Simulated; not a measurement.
# LuTlO3: a trial structure relaxed, part 2 of 3

The task: take a trial cell of LuTlO3 to zero force and stress.

DFT PBE, scalar-relativistic, plane waves, PAW. Earlier steps stand in the parts before.

### 3 Coarse relaxation

Input file input.yaml:

```yaml
crystal:
  lattice:
    - [4.13125015, 0.0, 0.0]
    - [0.0, 4.13125015, 0.0]
    - [0.0, 0.0, 4.13125015]
  atoms:
    - { symbol: Lu, position: [0.5, 0.5, 0.5] }
    - { symbol: Tl, position: [0.0, 0.0, 0.0] }
    - { symbol: O, position: [0.5, 0.5, 0.0] }
    - { symbol: O, position: [0.0, 0.5, 0.5] }
    - { symbol: O, position: [0.5, 0.0, 0.5] }
basis:
  ecutwfc: 420
kpoints:
  mp_grid: { grid: [4, 4, 4] }
hamiltonian:
  xc: pbe
scf:
  occupations: { method: gaussian, width: 0.1 }
  lower_state_search: "off"
output:
  forces: true
  stress: true
  eigenvalues: true
relax:
  adjacent_minimum: "off"
  f_tol: 0.04
  max_steps: 70
  cell: { stress_tol: 0.4 }
```

Launch:

```bash
> dft run input.yaml --threads 1 --pin off --max-ram 2048MiB --backend cpu --events-out ev --progress --plain --runs-dir out
```

The program printed:

```text
Warning: RAYON_NUM_THREADS=1 ignored (pool sized by the plan → 1); use --threads N
Engine: dft, aarch64-unknown-linux-gnu
Pseudopotentials: kind: paw
Pseudopotential: Lu, paw, valence charge 25, recommended cutoff 420 eV (normal), Lu.paw
Pseudopotential: Tl, paw, valence charge 13, recommended cutoff 420 eV (normal), Tl.paw
Pseudopotential: O, paw, valence charge 6, recommended cutoff 420 eV (normal), O.paw
Functional definition: PBE
  parameter kappa = 0.804
  parameter beta = 0.06672455060314922
  exchange = pbe_x(kappa = kappa, mu = beta*pi^2/3)
  correlation = pbe_c(beta = beta)
Crystal: 5 atoms, lattice volume = 70.509 Å³
Basis set: ecut = 420 eV, 1357 PW (Γ), exchange–correlation on 60×60×60 points (8 copies of the dense FFT grid, shifted against one another)
Bands: 34, of which v1, the nominal top of the filled ones, is band 28 counted from 1 (27 counted from 0)
Symmetry: 48 space group operations
Space group: Pm-3m (ITA 221), of the structure as read, at distance tolerance 4.1e-5 Å
k-points: 10 of 64
Non-local potential: Lu, projectors of the file, l = 0: 3, l = 1: 2, l = 2: 2, l = 3: 3
Non-local potential: Tl, projectors of the file, l = 0: 2, l = 1: 2, l = 2: 2, l = 3: 1
Non-local potential: O, projectors of the file, l = 0: 2, l = 1: 2, l = 2: 1
PAW form: soft (Blöchl's): semilocal exchange-correlation on the pseudo side does not see the compensation charge
PAW one-centre angular grid: Lu, 590 points (default); XC on 64 Gauss nodes
PAW one-centre angular grid: Tl, 590 points (default); XC on 64 Gauss nodes
PAW one-centre angular grid: O, 110 points (default); XC on 64 Gauss nodes
Initial density: superposition of atomic densities (neutral atoms: chi_scale 0, normalization atom), corrected by the library's trained network
Initial wavefunctions: pseudopotential atomic-orbital guess
Functional: x = pbe(κ = 0.804, μ = 0.2195149727645171), c = pbe(β = 0.06672455060314922)
SCF iter   1: F=—  HF=-27879.083891 eV  |F-HF|=—  |Δ(HF+E_count)|=         —  Δρ=5.13e-2  dr2=1.45e0  ethr=1.77e-3  ⟨swp⟩=6.1  Hψ=1622  notcnv=0  defer=2
preconditioner: auto → Resta (q_TF=auto, 2.626 Å⁻¹)  ε∞=7.0  [insulator: Δε(μ)=0.107 eV  Ē_g=13.225 eV  σ=0.100 eV  W_gap=0.51  n_scr=18 (ndim 8)  ℏωp=32.5 eV  f_vac=0.004  D(μ)=5.13/eV (n_scr^D=56)  ε∞_Penn≈7.0]
SCF iter   2: F=—  HF=-27878.943756 eV  |F-HF|=—  |Δ(HF+E_count)|=   1.40e-1  Δρ=2.22e-2  dr2=3.01e-1  ethr=1.77e-3  ⟨swp⟩=1.9  Hψ=546  notcnv=0  defer=4
preconditioner: auto → Kerker (q_TF=auto, 2.626 Å⁻¹)  [metal: Δε(μ)=0.071 eV  Ē_g=13.429 eV  σ=0.100 eV  W_gap=0.38  n_scr=18 (ndim 8)  ℏωp=32.5 eV  f_vac=0.004  D(μ)=5.67/eV (n_scr^D=80)]
SCF iter   3: F=—  HF=-27878.906407 eV  |F-HF|=—  |Δ(HF+E_count)|=   3.73e-2  Δρ=8.64e-3  dr2=5.63e-2  ethr=5.38e-4  ⟨swp⟩=1.9  Hψ=507  notcnv=0  defer=8
SCF iter   4: F=—  HF=-27878.899162 eV  |F-HF|=—  |Δ(HF+E_count)|=   7.24e-3  Δρ=1.89e-3  dr2=1.15e-3  ethr=1.00e-4  ⟨swp⟩=1.8  Hψ=533  notcnv=0  defer=10
SCF iter   5: F=—  HF=-27878.899357 eV  |F-HF|=—  |Δ(HF+E_count)|=   1.95e-4  Δρ=8.76e-4  dr2=5.63e-4  ethr=2.05e-6  ⟨swp⟩=2.7  Hψ=661  notcnv=0  defer=10
SCF iter   6: F=—  HF=-27878.899262 eV  |F-HF|=—  |Δ(HF+E_count)|=   9.57e-5  Δρ=3.25e-4  dr2=8.81e-5  ethr=1.00e-6  ⟨swp⟩=2.3  Hψ=509  notcnv=0  defer=10
SCF iter   7: F=—  HF=-27878.898569 eV  |F-HF|=—  |Δ(HF+E_count)|=   6.93e-4  Δρ=6.83e-5  dr2=3.72e-6  ethr=1.57e-7  ⟨swp⟩=2.0  Hψ=582  notcnv=0  defer=10
SCF iter   8: F=—  HF=-27878.898568 eV  |F-HF|=—  |Δ(HF+E_count)|=   8.71e-7  Δρ=4.78e-5  dr2=1.78e-6  ethr=6.65e-9  ⟨swp⟩=2.4  Hψ=601  notcnv=0  defer=10
SCF iter   9: F=—  HF=-27878.898568 eV  |F-HF|=—  |Δ(HF+E_count)|=   2.89e-7  Δρ=1.89e-5  dr2=2.38e-7  ethr=3.18e-9  ⟨swp⟩=2.2  Hψ=453  notcnv=0  defer=10
SCF iter  10: F=-27878.898568 eV  HF=-27878.898568 eV  |F-HF|=5.53e-9  |Δ(HF+E_count)|=   1.73e-8  Δρ=3.09e-6  dr2=7.53e-9  ethr=1.79e-10  ⟨swp⟩=12.2  Hψ=1911  notcnv=0
SCF 1 converged in 10 iterations: F = -27878.898568 eV  dr2 = 7.53e-9
relax step   1: F+E_penalty+E_count = -27878.89856766 eV  Δ(F+E_penalty+E_count) = +0.000e0 eV  max|allowed force component| = 1.324e-28 eV/Å  Δτ_max = 0.0000 Å  P = +11.883 GPa  Ω = 70.509 Å³  (10 SCF iters, dr2 threshold 1.00e-7 eV, accepted)
Crystal: 5 atoms, lattice volume = 77.646 Å³
Basis set: ecut = 420 eV, 1503 PW (Γ), exchange–correlation on 60×60×60 points (8 copies of the dense FFT grid, shifted against one another)
Initial density: handed on by an earlier stage of this run
Initial wavefunctions: those handed on with the density
iter 1 solved again at ethr=3.55e-4 eV; its pass at ethr=3.10e-3 eV (dr2=1.99e-1 eV) is discarded
SCF iter   1: F=—  HF=-27879.178497 eV  |F-HF|=—  |Δ(HF+E_count)|=         —  Δρ=1.65e-2  dr2=1.97e-1  ethr=3.55e-4  ⟨swp⟩=1.8  Hψ=2530  notcnv=0
preconditioner: auto → LDOS  [metal: Δε(μ)=0.083 eV  Ē_g=13.168 eV  σ=0.100 eV  W_gap=0.43  n_scr=26 (ndim 8)  ℏωp=31.0 eV  f_vac=0.021  D(μ)=5.71/eV (n_scr^D=80)  β→1.0]
SCF iter   2: F=—  HF=-27879.144912 eV  |F-HF|=—  |Δ(HF+E_count)|=   3.36e-2  Δρ=1.02e-2  dr2=4.53e-2  ethr=3.52e-4  ⟨swp⟩=2.9  Hψ=722  notcnv=0
SCF iter   3: F=—  HF=-27879.146902 eV  |F-HF|=—  |Δ(HF+E_count)|=   1.99e-3  Δρ=9.98e-3  dr2=5.57e-2  ethr=8.09e-5  ⟨swp⟩=3.0  Hψ=1037  notcnv=0  defer=4
SCF iter   4: F=—  HF=-27879.134965 eV  |F-HF|=—  |Δ(HF+E_count)|=   1.19e-2  Δρ=5.54e-3  dr2=1.90e-2  ethr=8.09e-5  ⟨swp⟩=2.0  Hψ=443  notcnv=0  defer=4
SCF iter   5: F=—  HF=-27879.131989 eV  |F-HF|=—  |Δ(HF+E_count)|=   2.98e-3  Δρ=2.91e-3  dr2=6.48e-3  ethr=3.40e-5  ⟨swp⟩=2.0  Hψ=450  notcnv=0  defer=4
SCF iter   6: F=—  HF=-27879.131024 eV  |F-HF|=—  |Δ(HF+E_count)|=   9.64e-4  Δρ=1.20e-3  dr2=9.22e-4  ethr=1.16e-5  ⟨swp⟩=2.0  Hψ=499  notcnv=0  defer=4
SCF iter   7: F=—  HF=-27879.130944 eV  |F-HF|=—  |Δ(HF+E_count)|=   8.04e-5  Δρ=5.56e-4  dr2=8.43e-5  ethr=1.65e-6  ⟨swp⟩=2.5  Hψ=706  notcnv=0
SCF iter   8: F=—  HF=-27879.130375 eV  |F-HF|=—  |Δ(HF+E_count)|=   5.69e-4  Δρ=2.01e-4  dr2=3.06e-5  ethr=1.51e-7  ⟨swp⟩=2.8  Hψ=736  notcnv=0
SCF iter   9: F=—  HF=-27879.130368 eV  |F-HF|=—  |Δ(HF+E_count)|=   6.60e-6  Δρ=4.09e-5  dr2=7.06e-7  ethr=5.46e-8  ⟨swp⟩=2.9  Hψ=714  notcnv=0
SCF iter  10: F=-27879.130368 eV  HF=-27879.130368 eV  |F-HF|=3.28e-8  |Δ(HF+E_count)|=   3.04e-7  Δρ=1.08e-5  dr2=4.73e-8  ethr=8.93e-10  ⟨swp⟩=11.4  Hψ=2191  notcnv=0
SCF 2 converged in 10 iterations: F = -27879.130368 eV  dr2 = 4.73e-8
relax step   2: F+E_penalty+E_count = -27879.13036833 eV  Δ(F+E_penalty+E_count) = -2.318e-1 eV  max|allowed force component| = 1.132e-28 eV/Å  Δτ_max = 0.0000 Å  P = +0.547 GPa  Ω = 77.646 Å³  energy of the carried Pulay correction = -2.366e-2 eV  (10 SCF iters, dr2 threshold 5.00e-7 eV, accepted)
Crystal: 5 atoms, lattice volume = 78.027 Å³
iter 1 solved again at ethr=1.05e-6 eV; its pass at ethr=3.10e-3 eV (dr2=5.88e-4 eV) is discarded
SCF iter   1: F=—  HF=-27879.130599 eV  |F-HF|=—  |Δ(HF+E_count)|=         —  Δρ=7.41e-4  dr2=4.77e-4  ethr=1.05e-6  ⟨swp⟩=3.0  Hψ=2047  notcnv=0
preconditioner: auto → LDOS  [metal: Δε(μ)=0.041 eV  Ē_g=13.125 eV  σ=0.100 eV  W_gap=0.23  n_scr=26 (ndim 8)  ℏωp=30.9 eV  f_vac=0.015  D(μ)=7.55/eV (n_scr^D=92)  β→1.0]
SCF iter   2: F=—  HF=-27879.129975 eV  |F-HF|=—  |Δ(HF+E_count)|=   6.24e-4  Δρ=5.70e-4  dr2=2.55e-4  ethr=8.53e-7  ⟨swp⟩=2.3  Hψ=644  notcnv=0
SCF iter   3: F=—  HF=-27879.129945 eV  |F-HF|=—  |Δ(HF+E_count)|=   2.97e-5  Δρ=5.19e-4  dr2=1.57e-4  ethr=4.56e-7  ⟨swp⟩=3.0  Hψ=800  notcnv=0
SCF iter   4: F=—  HF=-27879.129918 eV  |F-HF|=—  |Δ(HF+E_count)|=   2.67e-5  Δρ=2.96e-4  dr2=5.66e-5  ethr=2.81e-7  ⟨swp⟩=2.0  Hψ=425  notcnv=0
SCF iter   5: F=—  HF=-27879.129907 eV  |F-HF|=—  |Δ(HF+E_count)|=   1.10e-5  Δρ=1.43e-4  dr2=1.57e-5  ethr=1.01e-7  ⟨swp⟩=2.1  Hψ=427  notcnv=0
SCF iter   6: F=-27879.129905 eV  HF=-27879.129905 eV  |F-HF|=3.05e-7  |Δ(HF+E_count)|=   2.58e-6  Δρ=3.53e-5  dr2=4.32e-7  ethr=8.93e-10  ⟨swp⟩=8.8  Hψ=2698  notcnv=0
SCF 3 converged in 6 iterations: F = -27879.129905 eV  dr2 = 4.32e-7
relax step   3: F+E_penalty+E_count = -27879.12990451 eV  Δ(F+E_penalty+E_count) = +4.638e-4 eV  max|allowed force component| = 3.886e-29 eV/Å  Δτ_max = 0.0000 Å  P = +0.072 GPa  Ω = 78.027 Å³  energy of the carried Pulay correction = -2.486e-2 eV  (6 SCF iters, dr2 threshold 5.00e-7 eV, accepted)
Initial wavefunctions: pseudopotential atomic-orbital guess (no wavefunctions were taken with the density)
iter 1 solved again at ethr=6.13e-7 eV; its pass at ethr=3.10e-3 eV (dr2=3.43e-4 eV) is discarded
SCF iter   1: F=—  HF=-27879.172657 eV  |F-HF|=—  |Δ(HF+E_count)|=         —  Δρ=1.08e-3  dr2=1.54e-4  ethr=6.13e-7  ⟨swp⟩=3.9  Hψ=2742  notcnv=0
preconditioner: auto → LDOS  [metal: Δε(μ)=0.031 eV  Ē_g=13.124 eV  σ=0.100 eV  W_gap=0.17  n_scr=26 (ndim 8)  ℏωp=30.9 eV  f_vac=0.015  D(μ)=7.61/eV (n_scr^D=92)  β→1.0]
SCF iter   2: F=—  HF=-27879.173179 eV  |F-HF|=—  |Δ(HF+E_count)|=   5.21e-4  Δρ=4.95e-4  dr2=1.38e-4  ethr=2.75e-7  ⟨swp⟩=2.6  Hψ=701  notcnv=0
SCF iter   3: F=—  HF=-27879.173155 eV  |F-HF|=—  |Δ(HF+E_count)|=   2.36e-5  Δρ=1.81e-4  dr2=1.44e-5  ethr=2.47e-7  ⟨swp⟩=2.0  Hψ=475  notcnv=0
SCF iter   4: F=—  HF=-27879.172597 eV  |F-HF|=—  |Δ(HF+E_count)|=   5.58e-4  Δρ=2.24e-4  dr2=3.34e-5  ethr=2.57e-8  ⟨swp⟩=3.0  Hψ=758  notcnv=0
SCF iter   5: F=—  HF=-27879.172589 eV  |F-HF|=—  |Δ(HF+E_count)|=   8.56e-6  Δρ=8.42e-5  dr2=5.37e-6  ethr=2.57e-8  ⟨swp⟩=2.0  Hψ=451  notcnv=0
SCF iter   6: F=—  HF=-27879.172587 eV  |F-HF|=—  |Δ(HF+E_count)|=   1.70e-6  Δρ=4.23e-5  dr2=1.32e-6  ethr=9.59e-9  ⟨swp⟩=1.2  Hψ=342  notcnv=0
SCF iter   7: F=—  HF=-27879.172587 eV  |F-HF|=—  |Δ(HF+E_count)|=   2.58e-7  Δρ=7.91e-6  dr2=5.34e-8  ethr=2.36e-9  ⟨swp⟩=2.1  Hψ=574  notcnv=0
SCF iter   8: F=-27879.172587 eV  HF=-27879.172587 eV  |F-HF|=2.66e-9  |Δ(HF+E_count)|=   4.25e-9  Δρ=3.08e-6  dr2=3.04e-9  ethr=5.71e-12  ⟨swp⟩=5.8  Hψ=2151  notcnv=0
SCF 4 converged in 8 iterations: F = -27879.172587 eV  dr2 = 3.04e-9
relax step   4: F+E_penalty+E_count = -27879.17258660 eV  Δ(F+E_penalty+E_count) = -4.268e-2 eV  max|allowed force component| = 2.248e-29 eV/Å  Δτ_max = 0.0000 Å  P = +0.916 GPa  Ω = 78.027 Å³  stress off target by 9.16e-1 GPa  SCF on the basis re-selected at this cell (its energy is not comparable with the rows above)  (8 SCF iters)
basis re-selected at this cell: Δ(F+E_penalty+E_count) = -4.268e-2 eV, ΔP = +0.843 GPa vs the last step (what re-selecting the basis moved, of the pressure what is left beyond the Pulay correction that the steps carried, after the strain that the cell walked since its last selection, with what the two solves' SCF thresholds leave and, on support functions, any second-order correction that the steps lacked; it is no measure of the basis error at this ecutwfc). This SCF's stress stands 9.16e-1 GPa from its target on what of the cell is left free (relax.cell.stress_tol is 4.00e-1 GPa) and its largest allowed force component is 2.25e-29 eV/Å (relax.f_tol is 4.00e-2 eV/Å): not within both, so this SCF does not close the relaxation
Crystal: 5 atoms, lattice volume = 78.785 Å³
Basis set: ecut = 420 eV, 1551 PW (Γ), exchange–correlation on 60×60×60 points (8 copies of the dense FFT grid, shifted against one another)
iter 1 solved again at ethr=3.68e-6 eV; its pass at ethr=3.10e-3 eV (dr2=2.06e-3 eV) is discarded
SCF iter   1: F=—  HF=-27879.173320 eV  |F-HF|=—  |Δ(HF+E_count)|=         —  Δρ=1.38e-3  dr2=1.69e-3  ethr=3.68e-6  ⟨swp⟩=2.9  Hψ=1870  notcnv=0
preconditioner: auto → LDOS  [metal: Δε(μ)=0.070 eV  Ē_g=13.088 eV  σ=0.100 eV  W_gap=0.38  n_scr=26 (ndim 8)  ℏωp=30.7 eV  f_vac=0.018  D(μ)=7.25/eV (n_scr^D=80)  β→1.0]
SCF iter   2: F=—  HF=-27879.173187 eV  |F-HF|=—  |Δ(HF+E_count)|=   1.33e-4  Δρ=1.08e-3  dr2=9.07e-4  ethr=3.01e-6  ⟨swp⟩=2.0  Hψ=608  notcnv=0
SCF iter   3: F=—  HF=-27879.173076 eV  |F-HF|=—  |Δ(HF+E_count)|=   1.11e-4  Δρ=9.61e-4  dr2=5.39e-4  ethr=1.62e-6  ⟨swp⟩=2.0  Hψ=612  notcnv=0
SCF iter   4: F=—  HF=-27879.172974 eV  |F-HF|=—  |Δ(HF+E_count)|=   1.03e-4  Δρ=5.26e-4  dr2=1.77e-4  ethr=9.62e-7  ⟨swp⟩=2.0  Hψ=448  notcnv=0
SCF iter   5: F=—  HF=-27879.172395 eV  |F-HF|=—  |Δ(HF+E_count)|=   5.79e-4  Δρ=2.19e-4  dr2=3.67e-5  ethr=3.15e-7  ⟨swp⟩=2.2  Hψ=500  notcnv=0
SCF iter   6: F=—  HF=-27879.172388 eV  |F-HF|=—  |Δ(HF+E_count)|=   6.98e-6  Δρ=5.43e-5  dr2=1.71e-6  ethr=6.56e-8  ⟨swp⟩=2.0  Hψ=506  notcnv=0
SCF iter   7: F=—  HF=-27879.172388 eV  |F-HF|=—  |Δ(HF+E_count)|=   1.35e-7  Δρ=3.82e-5  dr2=1.05e-6  ethr=8.93e-10  ⟨swp⟩=9.4  Hψ=2093  notcnv=0
SCF iter   8: F=-27879.172388 eV  HF=-27879.172388 eV  |F-HF|=2.14e-8  |Δ(HF+E_count)|=   1.37e-7  Δρ=7.13e-6  dr2=3.78e-8  ethr=8.93e-10  ⟨swp⟩=4.4  Hψ=1602  notcnv=0
SCF 5 converged in 8 iterations: F = -27879.172388 eV  dr2 = 3.78e-8
relax step   5: F+E_penalty+E_count = -27879.17238754 eV  Δ(F+E_penalty+E_count) = +1.991e-4 eV  max|allowed force component| = 1.593e-29 eV/Å  Δτ_max = 0.0000 Å  P = +0.086 GPa  Ω = 78.785 Å³  energy of the carried Pulay correction = -2.552e-3 eV  (8 SCF iters, dr2 threshold 5.00e-7 eV, accepted)
iter 1 solved again at ethr=2.26e-7 eV; its pass at ethr=3.10e-3 eV (dr2=1.27e-4 eV) is discarded
SCF iter   1: F=—  HF=-27879.176129 eV  |F-HF|=—  |Δ(HF+E_count)|=         —  Δρ=1.61e-4  dr2=1.64e-6  ethr=2.26e-7  ⟨swp⟩=4.1  Hψ=2806  notcnv=0
preconditioner: auto → LDOS  [metal: Δε(μ)=0.056 eV  Ē_g=13.087 eV  σ=0.100 eV  W_gap=0.31  n_scr=26 (ndim 8)  ℏωp=30.7 eV  f_vac=0.016  D(μ)=7.42/eV (n_scr^D=80)  β→1.0]
SCF iter   2: F=—  HF=-27879.175751 eV  |F-HF|=—  |Δ(HF+E_count)|=   3.78e-4  Δρ=6.88e-5  dr2=2.87e-6  ethr=2.92e-9  ⟨swp⟩=3.1  Hψ=870  notcnv=0
SCF iter   3: F=—  HF=-27879.175751 eV  |F-HF|=—  |Δ(HF+E_count)|=   4.34e-7  Δρ=2.75e-5  dr2=3.60e-7  ethr=2.92e-9  ⟨swp⟩=2.0  Hψ=445  notcnv=0
SCF iter   4: F=—  HF=-27879.175751 eV  |F-HF|=—  |Δ(HF+E_count)|=   2.74e-7  Δρ=4.45e-5  dr2=1.35e-6  ethr=6.43e-10  ⟨swp⟩=2.1  Hψ=638  notcnv=0  recentre
SCF iter   5: F=—  HF=-27879.175751 eV  |F-HF|=—  |Δ(HF+E_count)|=   2.77e-7  Δρ=1.34e-5  dr2=1.44e-7  ethr=6.43e-10  ⟨swp⟩=2.0  Hψ=607  notcnv=0
SCF iter   6: F=—  HF=-27879.175751 eV  |F-HF|=—  |Δ(HF+E_count)|=   2.11e-8  Δρ=5.89e-6  dr2=2.51e-8  ethr=2.58e-10  ⟨swp⟩=1.1  Hψ=342  notcnv=0
SCF iter   7: F=-27879.175751 eV  HF=-27879.175751 eV  |F-HF|=1.17e-9  |Δ(HF+E_count)|=  1.89e-10  Δρ=1.93e-6  dr2=1.23e-9  ethr=5.71e-12  ⟨swp⟩=5.3  Hψ=1956  notcnv=0
SCF 6 converged in 7 iterations: F = -27879.175751 eV  dr2 = 1.23e-9
relax step   6: F+E_penalty+E_count = -27879.17575051 eV  Δ(F+E_penalty+E_count) = -3.363e-3 eV  max|allowed force component| = 3.061e-29 eV/Å  Δτ_max = 0.0000 Å  P = +0.106 GPa  Ω = 78.785 Å³  stress off target by 1.06e-1 GPa  SCF on the basis re-selected at this cell (its energy is not comparable with the rows above)  (7 SCF iters)
basis re-selected at this cell: Δ(F+E_penalty+E_count) = -3.363e-3 eV, ΔP = +0.020 GPa vs the last step (what re-selecting the basis moved, of the pressure what is left beyond the Pulay correction that the steps carried, after the strain that the cell walked since its last selection, with what the two solves' SCF thresholds leave and, on support functions, any second-order correction that the steps lacked; it is no measure of the basis error at this ecutwfc). This SCF's stress stands 1.06e-1 GPa from its target on what of the cell is left free (relax.cell.stress_tol is 4.00e-1 GPa) and its largest allowed force component is 3.06e-29 eV/Å (relax.f_tol is 4.00e-2 eV/Å): within both
SCF converged after 7 iterations
Free energy (F): -27879.175751 eV
Harris-Foulkes:  -27879.175751 eV  (|F-HF|=1.17e-9)
Internal energy: -27879.138677 eV  (E = F + TS)
E sigma→0 (E₀):  -27879.157214 eV
Entropy (-TS):   -0.037074 eV (-7.415 meV/atom)
Fermi energy:    8.197233 eV
--- Per-component energies (eV) ---
  E_band       = -40.724224
  E_kinetic    = 1278.504230
  E_local      = -9395.135238  (includes V_loc(G=0)·N_el)
  E_nonlocal   = 1027.268263
  E_hartree    = 3874.729360
  E_xc         = -670.438782
  E_vxc        = -682.822426  (∫ρ·V_xc dr)
  E_paw        = -18006.257608  (= ΣΔE_a)
  E_vpaw       = -18.001178  (= ΣTr[D̂ρ^β])
  E_aug_tail   = 0.007111  (compensation charges beyond the density's cutoff)
  E_ewald      = -5987.816014
  E_smearing   = -0.037074  (= −TS)
  E_closure    = 0.000000  (closes the sum)
  Σ components = -27879.175751   (vs F -27879.175751, Δ=0.00e0)
--- Forces (eV/Å), atoms counted from 1 ---
  atom   1  Lu    -0.00000000    -0.00000000     0.00000000
  atom   2  Tl     0.00000000    -0.00000000     0.00000000
  atom   3  O      0.00000000     0.00000000    -0.00000000
  atom   4  O      0.00000000    -0.00000000     0.00000000
  atom   5  O      0.00000000     0.00000000     0.00000000
  max |Σ_I F_I| component: 3.63e-29 eV/Å
--- Stress (GPa, compression-positive) ---
        0.105959      -0.000000      -0.000000
       -0.000000       0.105959       0.000000
       -0.000000       0.000000       0.105959
  P = ⅓ Tr σ = 0.1060 GPa (1.060 kbar)
--- Band table (eV; the first three rows and the last of 10) ---
  k-point 0: bands = ["-44.8802", "-15.6801", "-15.6801", "-15.6801", "-8.2618", "-7.7064", "-7.7064", "-1.2348", "-1.2348", "-1.2041", "-1.2041", "-1.2041", "4.9091", "5.6587", "5.6587", "5.6587", "5.8910", "5.8910", "5.8910", "6.0940", "6.3413", "6.3413", "6.3413", "7.6952", "7.6952", "7.6952", "8.3849", "8.3849", "8.3849", "14.5254", "14.5254", "14.5254", "16.1839", "16.1839"]
  k-point 1: bands = ["-44.8798", "-15.8081", "-15.6776", "-15.6776", "-8.1114", "-7.6958", "-7.3846", "-1.2622", "-1.2270", "-1.2270", "-1.2031", "-1.2022", "4.2134", "5.5879", "5.6701", "5.6701", "5.8841", "5.9241", "5.9241", "6.0938", "6.4363", "6.4363", "6.5317", "7.4457", "7.4457", "7.6502", "8.0864", "8.3153", "8.3153", "13.8862", "14.5471", "14.8539", "14.8539", "16.5864"]
  k-point 2: bands = ["-44.8794", "-15.9282", "-15.6750", "-15.6750", "-8.0380", "-7.6851", "-6.9581", "-1.2897", "-1.2496", "-1.2496", "-1.2003", "-1.1710", "3.8050", "5.0830", "5.6807", "5.6807", "5.8771", "5.9698", "5.9698", "6.0935", "6.1520", "6.5345", "6.5345", "7.1683", "7.1683", "7.6068", "8.3024", "8.3024", "8.9435", "12.2137", "14.5692", "14.8440", "14.8440", "17.5258"]
  k-point 9: bands = ["-44.8778", "-15.9152", "-15.9152", "-15.9152", "-6.9275", "-6.9275", "-6.9275", "-1.1791", "-1.1791", "-1.1791", "-1.1541", "-1.1541", "4.7230", "4.9109", "4.9109", "4.9109", "5.3420", "5.3420", "5.4612", "6.0721", "6.0721", "6.0721", "6.0972", "6.0972", "6.0972", "6.1722", "8.2273", "8.2273", "8.2273", "15.1659", "15.1659", "15.1659", "17.9916", "17.9916"]
--- Relaxed structure (4 steps of the walk, 4 accepted, 2 SCFs on fresh bases) ---
  F+E_penalty+E_count = -27879.17575051 eV   max|allowed force component| = 3.061e-29 eV/Å   (the final SCF, on the basis selected at the relaxed cell)
  cell:  # Å, volume = 78.7848 Å³
    - [4.286941419356925, 2.196763842816691e-34, 3.209883240645393e-34]
    - [9.128105465585335e-35, 4.286941419356925, 2.5679065925163143e-34]
    - [5.7777898331617076e-34, 2.5679065925163143e-34, 4.286941419356925]
  atoms:
    - { symbol: Lu, position: [0.5, 0.5, 0.5] }
    - { symbol: Tl, position: [-4.156822926208581e-35, 1.806469776312947e-35, -5.229252778364824e-47] }
    - { symbol: O, position: [0.5, 0.5, 9.712203098677758e-37] }
    - { symbol: O, position: [6.992786230860882e-36, 0.5, 0.5] }
    - { symbol: O, position: [0.5, -6.701420137994721e-36, 0.5] }
```

Run time: 15 s. Hardware: 1 thread of Arm Neoverse V1, shared host; peak memory 0.34 GiB.

The steps of the relaxation:

| step | E - E(step 1) (eV/cell) | largest force component (eV/Å) | pressure (GPa) | volume (Å³) |
| --- | --- | --- | --- | --- |
| 1 | 0.0000 | 0.0000 | 11.88 | 70.51 |
| 2 | -0.2318 | 0.0000 | 0.55 | 77.65 |
| 3 | -0.2313 | 0.0000 | 0.07 | 78.03 |
| 4 | -0.2740 | 0.0000 | 0.92 | 78.03 |
| 5 | -0.2738 | 0.0000 | 0.09 | 78.78 |
| 6 | -0.2772 | 0.0000 | 0.11 | 78.78 |

Step 1 is the start. Steps 4, 6 each repeat the geometry before them on a plane-wave basis chosen anew, so the energy can jump there without any move.

|  | before | after | change |
| --- | --- | --- | --- |
| a (Å) | 4.131 | 4.287 | +3.8 % |
| b (Å) | 4.131 | 4.287 | +3.8 % |
| c (Å) | 4.131 | 4.287 | +3.8 % |
| volume (Å³/atom) | 14.10 | 15.76 | +11.7 % |
| shortest distance (Å) | 2.066 | 2.143 | +3.8 % |
| space group (0.01 Å) | Pm-3m | Pm-3m | same |

Forces and stress were held to the start's 48 operations: a distortion of lower symmetry was not tested.

(Part 2 of 3 ends here.)
